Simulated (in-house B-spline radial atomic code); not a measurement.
# Pa²⁶⁺: excited configurations

Wanted: excitation energies of Pa²⁶⁺ as differences of total energies (ΔSCF).

The numbers are computed with in-house B-spline radial atomic code version 1 (Dirac-Hartree-Fock, average of configuration, Fermi nucleus, basis-set limit), except any that are marked as measured or tabulated.

## (1) The atom as given

| Property | Result |
| --- | --- |
| element | protactinium (Z = 91) |
| charge | +26 |
| electrons | 65 |
| configuration | [Kr] 4d10 4f14 5s2 5p3 |
| Hamiltonian | Dirac-Coulomb |
| nucleus | Fermi, rms radius 5.700 fm |

Outer shells as boxes (Hund's rule):

[Kr] 4d10 4f14 5s2 5p3
```
[Kr] core
4d [↑↓][↑↓][↑↓][↑↓][↑↓]
4f [↑↓][↑↓][↑↓][↑↓][↑↓][↑↓][↑↓]
5s [↑↓]
5p [↑ ][↑ ][↑ ]
```

The boxes draw the filling by Hund's rule, which heavy ions in jj coupling don't follow; these runs average over all states of the configuration.

Input settings:

```ini
Z = 91
electrons = 65.0
configuration = [Kr] 4d10 4f14 5s2 5p3
hamiltonian = dirac
method = hf
spin_polarised = False
nucleus = fermi
rms_radius = 5.699522479557397
mass_number = 231
atomic_mass = 231.0358825
speed_of_light = 137.035999084
```

This reference run was done before. Its total energy is -26999.222480 hartree, and its levels are (the highest eight at most):

| orbital | occupation | energy (eV) | <r> (bohr) |
| --- | --- | --- | --- |
| 4p3/2 | 4 | -1673.73 | 0.3562 |
| 4d3/2 | 4 | -1412.47 | 0.3523 |
| 4d5/2 | 6 | -1370.33 | 0.3625 |
| 4f5/2 | 6 | -1028.70 | 0.3483 |
| 4f7/2 | 8 | -1017.81 | 0.3532 |
| 5s1/2 | 2 | -901.86 | 0.6403 |
| 5p1/2 | 1 | -835.36 | 0.6559 |
| 5p3/2 | 2 | -770.95 | 0.7089 |

## (2) [Kr] 4d9 4f14 5s2 5p2 5g1 6f1

Settings: those of step 1 with these lines changed.

```diff
@@ -2,3 +2,3 @@
 electrons = 65.0
-configuration = [Kr] 4d10 4f14 5s2 5p3
+configuration = [Kr] 4d9 4f14 5s2 5p2 5g1 6f1
 hamiltonian = dirac
```

Results of the run (chosen fields of its result record, rounded):

```text
{
  "status": "converged",
  "scf [iteration, energy, orbital gradient]": [
    [1, -26743.6581723, 6.16],
    [2, -26906.5336163, 2.81],
    [3, -26943.4029979, 0.825],
    [4, -26946.9644152, 0.246],
    [5, -26947.2180322, 0.104],
    [6, -26947.2839284, 0.00352],
    [7, -26947.2839903, 0.000228],
    [8, -26947.2839903, 2.2e-05],
    [9, -26947.2839903, 1.92e-07]
  ],
  "energy [hartree]": {"total": -26947.2839903, "kinetic": 32807.5751877, "nuclear": -67646.0172406, "coulomb": 8315.61584649, "exact_exchange": -424.457783923},
  "breit [hartree]": {"gaunt": 40.05317, "retardation": -4.210648, "frequency_dependence": -0.9464875},
  "qed [hartree]": {"self_energy": 32.31556, "uehling": -7.930226, "wichmann_kroll": 0.4167979},
  "recoil [hartree]": 0.03688992,
  "total_with_corrections [hartree]": -26887.5489387,
  "orbitals [hartree, bohr; first row names the columns]": [
    ["name", "occ", "eps", "<r>"],
    ["1s1/2", 2.0, -4195.4568, 0.013878],
    ["2s1/2", 2.0, -809.23947, 0.057455],
    ["2p1/2", 2.0, -780.09568, 0.046653],
    ["2p3/2", 4.0, -646.6043, 0.056694],
    ["3s1/2", 2.0, -226.00874, 0.14922],
    ["3p1/2", 2.0, -212.81995, 0.14041],
    ["3p3/2", 4.0, -181.72727, 0.15834],
    ["3d3/2", 4.0, -160.9514, 0.13695],
    ["3d5/2", 6.0, -154.64238, 0.14229],
    ["4s1/2", 2.0, -77.261859, 0.32281],
    ["4p1/2", 2.0, -71.224914, 0.32155],
    ["4p3/2", 4.0, -62.900826, 0.35464],
    ["4d3/2", 3.6, -53.404616, 0.34989],
    ["4d5/2", 5.4, -51.837859, 0.35986],
    ["4f5/2", 6.0, -39.289329, 0.34443],
    ["4f7/2", 8.0, -38.881781, 0.34916],
    ["5s1/2", 2.0, -33.921502, 0.63282],
    ["5p1/2", 0.66667, -31.541551, 0.64732],
    ["5p3/2", 1.3333, -29.097251, 0.69911],
    ["5g7/2", 0.44444, -15.876908, 0.87361],
    ["5g9/2", 0.55556, -15.872156, 0.87445],
    ["6f5/2", 0.42857, -12.838382, 1.3681],
    ["6f7/2", 0.57143, -12.78696, 1.3744]
  ],
  "sum_r [bohr^k]": {"-1": 743.4945, "1": 18.72195, "2": 9.682044},
  "energy_minus_base [hartree]": 51.9384895,
  "energy_minus_base_with_corrections [hartree]": 51.8575675
}
```

It took 1.6 s on 1 thread, shared host.

energy_minus_base is the energy less that of the reference run.

## (3) [Kr] 4d10 4f13 5s2 5p2 6s1 6f1

Settings: those of step 2 with these lines changed.

```diff
@@ -2,3 +2,3 @@
 electrons = 65.0
-configuration = [Kr] 4d9 4f14 5s2 5p2 5g1 6f1
+configuration = [Kr] 4d10 4f13 5s2 5p2 6s1 6f1
 hamiltonian = dirac
```

Result record:

```text
{
  "status": "converged",
  "scf [iteration, energy, orbital gradient]": [
    [1, -26767.1696784, 6.12],
    [2, -26927.8541763, 2.71],
    [3, -26960.6032937, 0.812],
    [4, -26963.9120818, 0.252],
    [5, -26964.1617064, 0.102],
    [6, -26964.2232023, 0.00305],
    [7, -26964.2232315, 4.79e-05],
    [8, -26964.2232315, 6.91e-06],
    [9, -26964.2232315, 9.96e-08]
  ],
  "energy [hartree]": {"total": -26964.2232315, "kinetic": 32830.2170102, "nuclear": -67677.354744, "coulomb": 8308.36947607, "exact_exchange": -425.454973804},
  "breit [hartree]": {"gaunt": 40.12059, "retardation": -4.220613, "frequency_dependence": -0.9464156},
  "qed [hartree]": {"self_energy": 32.33237, "uehling": -7.933906, "wichmann_kroll": 0.4169798},
  "recoil [hartree]": 0.03691171,
  "total_with_corrections [hartree]": -26904.4173054,
  "orbitals [hartree, bohr; first row names the columns]": [
    ["name", "occ", "eps", "<r>"],
    ["1s1/2", 2.0, -4195.1705, 0.013878],
    ["2s1/2", 2.0, -809.09744, 0.057462],
    ["2p1/2", 2.0, -779.91118, 0.046661],
    ["2p3/2", 4.0, -646.45894, 0.056705],
    ["3s1/2", 2.0, -226.1596, 0.14926],
    ["3p1/2", 2.0, -212.94123, 0.14046],
    ["3p3/2", 4.0, -181.87579, 0.1584],
    ["3d3/2", 4.0, -161.06017, 0.13686],
    ["3d5/2", 6.0, -154.7625, 0.14219],
    ["4s1/2", 2.0, -77.528555, 0.32273],
    ["4p1/2", 2.0, -71.500308, 0.32153],
    ["4p3/2", 4.0, -63.170385, 0.35456],
    ["4d3/2", 4.0, -53.563806, 0.35002],
    ["4d5/2", 6.0, -51.994336, 0.36002],
    ["4f5/2", 5.5714, -39.540864, 0.3441],
    ["4f7/2", 7.4286, -39.132467, 0.34882],
    ["5s1/2", 2.0, -34.11681, 0.63156],
    ["5p1/2", 0.66667, -31.711727, 0.64627],
    ["5p3/2", 1.3333, -29.256555, 0.6982],
    ["6s1/2", 1.0, -19.394979, 1.0677],
    ["6f5/2", 0.42857, -12.887413, 1.3622],
    ["6f7/2", 0.57143, -12.835561, 1.3685]
  ],
  "sum_r [bohr^k]": {"-1": 743.839, "1": 18.91014, "2": 10.07479},
  "energy_minus_base [hartree]": 34.9992484,
  "energy_minus_base_with_corrections [hartree]": 34.9892008
}
```

Run time: 1.2 s. Hardware: 1 thread, shared host.

## (4) Run with [Kr] 4d9 4f13 5s2 5p3 5f1 7s1

Settings: those of step 3 with these lines changed.

```diff
@@ -2,3 +2,3 @@
 electrons = 65.0
-configuration = [Kr] 4d10 4f13 5s2 5p2 6s1 6f1
+configuration = [Kr] 4d9 4f13 5s2 5p3 5f1 7s1
 hamiltonian = dirac
```

Result record:

```text
{
  "status": "converged",
  "scf [iteration, energy, orbital gradient]": [
    [1, -26742.8500567, 6.32],
    [2, -26904.8789392, 2.78],
    [3, -26938.5008214, 0.827],
    [4, -26942.1649276, 0.248],
    [5, -26942.4717517, 0.112],
    [6, -26942.5385044, 0.00581],
    [7, -26942.5386156, 0.000343],
    [8, -26942.538616, 1.08e-05],
    [9, -26942.538616, 3.67e-07]
  ],
  "energy [hartree]": {"total": -26942.538616, "kinetic": 32810.0873573, "nuclear": -67596.7225154, "coulomb": 8265.70039863, "exact_exchange": -421.603856582},
  "breit [hartree]": {"gaunt": 40.09965, "retardation": -4.218132, "frequency_dependence": -0.9486347},
  "qed [hartree]": {"self_energy": 32.33299, "uehling": -7.933384, "wichmann_kroll": 0.4169657},
  "recoil [hartree]": 0.03692723,
  "total_with_corrections [hartree]": -26882.752229,
  "orbitals [hartree, bohr; first row names the columns]": [
    ["name", "occ", "eps", "<r>"],
    ["1s1/2", 2.0, -4196.077, 0.013878],
    ["2s1/2", 2.0, -810.02281, 0.057459],
    ["2p1/2", 2.0, -780.84701, 0.046658],
    ["2p3/2", 4.0, -647.38626, 0.0567],
    ["3s1/2", 2.0, -226.93157, 0.14921],
    ["3p1/2", 2.0, -213.73269, 0.14041],
    ["3p3/2", 4.0, -182.6439, 0.15832],
    ["3d3/2", 4.0, -161.84431, 0.13695],
    ["3d5/2", 6.0, -155.53952, 0.14228],
    ["4s1/2", 2.0, -78.03212, 0.32203],
    ["4p1/2", 2.0, -71.986071, 0.32069],
    ["4p3/2", 4.0, -63.606212, 0.35352],
    ["4d3/2", 3.6, -54.079996, 0.34851],
    ["4d5/2", 5.4, -52.49843, 0.35834],
    ["4f5/2", 5.5714, -40.035963, 0.34179],
    ["4f7/2", 7.4286, -39.622603, 0.34639],
    ["5s1/2", 2.0, -34.392266, 0.62932],
    ["5p1/2", 1.0, -31.906132, 0.64352],
    ["5p3/2", 2.0, -29.415382, 0.69491],
    ["5f5/2", 0.42857, -20.339486, 0.79859],
    ["5f7/2", 0.57143, -20.234784, 0.80393],
    ["7s1/2", 1.0, -12.646244, 1.6176]
  ],
  "sum_r [bohr^k]": {"-1": 742.9529, "1": 19.15471, "2": 10.64219},
  "energy_minus_base [hartree]": 56.6838638,
  "energy_minus_base_with_corrections [hartree]": 56.6542772
}
```

Wall time 1.4 s (1 thread, shared host).

## (5) The excitation energies

| net move | configuration | energy above the reference (eV) | with Breit, QED, recoil (eV) | largest <r> (bohr) |
| --- | --- | --- | --- | --- |
| 4f, 5p → 6f, 6s | [Kr] 4d10 4f13 5s2 5p2 6s1 6f1 | 952.38 | 952.10 | 1.37 |
| 4d, 5p → 5g, 6f | [Kr] 4d9 4f14 5s2 5p2 5g1 6f1 | 1413.32 | 1411.12 | 1.37 |
| 4d, 4f → 5f, 7s | [Kr] 4d9 4f13 5s2 5p3 5f1 7s1 | 1542.45 | 1541.64 | 1.62 |

What this shows: At the bottom stands 4f, 5p → 6f, 6s (952.38 eV), at the top 4d, 4f → 5f, 7s (1542.45 eV). Koopmans' estimate of the ionisation threshold is 770.95 eV; 3 configurations exceed it by over 2 % and could autoionise. Two partly filled shells share a symmetry and can mix in the average, which may lower the energy, for: 4f, 5p → 6f, 6s; 4d, 4f → 5f, 7s. These are averages over configurations, without correlation, not spectroscopic levels.
